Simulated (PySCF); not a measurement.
# C4H3NO2S: the cost of one run

The runs use PySCF 2.14.0, with density-fitted response routines of our own; the level of theory stands in each step. All values are computed, except where a source is named. Atoms count from 0, in the outputs and in this text.

## (1) The molecule as given

11 atoms, charge 0, multiplicity 1; geometry from: GFN2-xTB.

Bonds of the start (Å): O0–N1 1.22, N1–O2 1.21, N1–C3 1.41, C3–C4 1.37, C4–C5 1.40, C5–C6 1.37, C6–S7 1.71, S7–C3 1.73, C4–H8 1.07, C5–H9 1.07, C6–H10 1.07.

## (2) Relaxing the molecule at PBE0-D3(BJ)/def2-SVP

The job: settings as JSON, then the geometry in Å.

```
{"job": {"xc": "PBE0", "basis": "def2-SVP", "d3": "d3bj", "grid": 1, "kind": "geom"}, "charge": 0, "multiplicity": 1}
O      2.566421     1.411513    -0.053147
N      2.081219     0.299704    -0.136178
O      2.702628    -0.730984    -0.298980
C      0.681027     0.205568    -0.034498
C     -0.099047    -0.922257    -0.095863
C     -1.458303    -0.611707     0.047189
C     -1.674337     0.727979     0.211947
S     -0.237316     1.651442     0.198296
H      0.305603    -1.907694    -0.236545
H     -2.245203    -1.343230     0.029916
H     -2.617268     1.222337     0.341899
```

Started as:

```sh
OMP_NUM_THREADS=1 python probes_run.py task.json out
```

One launch serves the whole session: the jobs run in the order shown.

**Question.** How long does this first job take on 1 thread of Arm Neoverse V1, shared host, and how much memory does it need?

About 56 s, with a peak of 0.51 GiB.
